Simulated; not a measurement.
Runs of the program on WAu. It takes space group F-43m (No. 216, cubic). The conventional cell has a = 5.496 Å, b = 5.496 Å, c = 5.496 Å, α = 90.00°, β = 90.00°, γ = 90.00°. W (site symmetry -43m) is surrounded by 4 Au at 2.38 Å. Au (site symmetry -43m) is surrounded by 4 W at 2.38 Å. The cell was built by a generator and needn't be a form met in nature.

| task | level | spin | cell | k mesh | cutoff (eV) | smearing | points for each segment of the path | gap on the mesh (eV) | pressure (GPa) | relaxed volume (Å³/atom) |
| --- | --- | --- | --- | --- | --- | --- | --- | --- | --- | --- |
| band structure | r2SCAN | SOC, no magnetisation | as given | 6 × 6 × 6 | 500 | fermi-dirac 0.05 eV | 14 | none | 28.5 | - |
| single point | PBE | off | as given | 8 × 8 × 8 | 420 | gaussian 0.02 eV | - | none | 32.7 | - |
| relaxation of cell and atoms | RPBE | off | relaxed | 8 × 8 × 8 | 420 | fermi-dirac 0.05 eV | - | none | 0.0 | 25.09 |
| relaxation of cell and atoms | revPBE | off | relaxed | 8 × 8 × 8 | 420 | fermi-dirac 0.05 eV | - | none | 0.0 | (a) |
| single point | PBE | off | as given | 8 × 8 × 8 | 420 | gaussian 0.018 eV | - | none | 32.7 | - |

Alike in all rows: potentials or basis built-in PAW.

Task: Estimate the missing entries.

Result: (a) 24.95.

Caveats: the pressure on the cell as given is tens of GPa (some runs); the PAW data sets come from PBE, with cores solved anew for the run's functional, which leaves a small shift of forces and pressure (some runs); the volume moved by over 15 % (some runs); the plane-wave basis is chosen anew once the cell has moved, so the energies of steps on either side of that aren't comparable (some runs).

A k mesh can miss the band edges, and rows without SOC leave out spin-orbit coupling on Au, W.

A gap of «none» marks a metal or a gap under the smearing width.

Wall time of the runs with 2 atoms in the input: PBE single point (2 runs), 1.1 s each; RPBE cell relaxation, 7.2 s; revPBE cell relaxation, 8.7 s; r2SCAN band structure with spin-orbit coupling, 38 s. They ran on 2 threads of Arm Neoverse V2. Launch command: `dft run input.yaml --threads 2 --pin off --max-ram 5632MiB --backend cpu --events-out ev --progress --plain --runs-dir out`. This isn't a like-for-like benchmark. The hosts were shared, and the program was a development build.
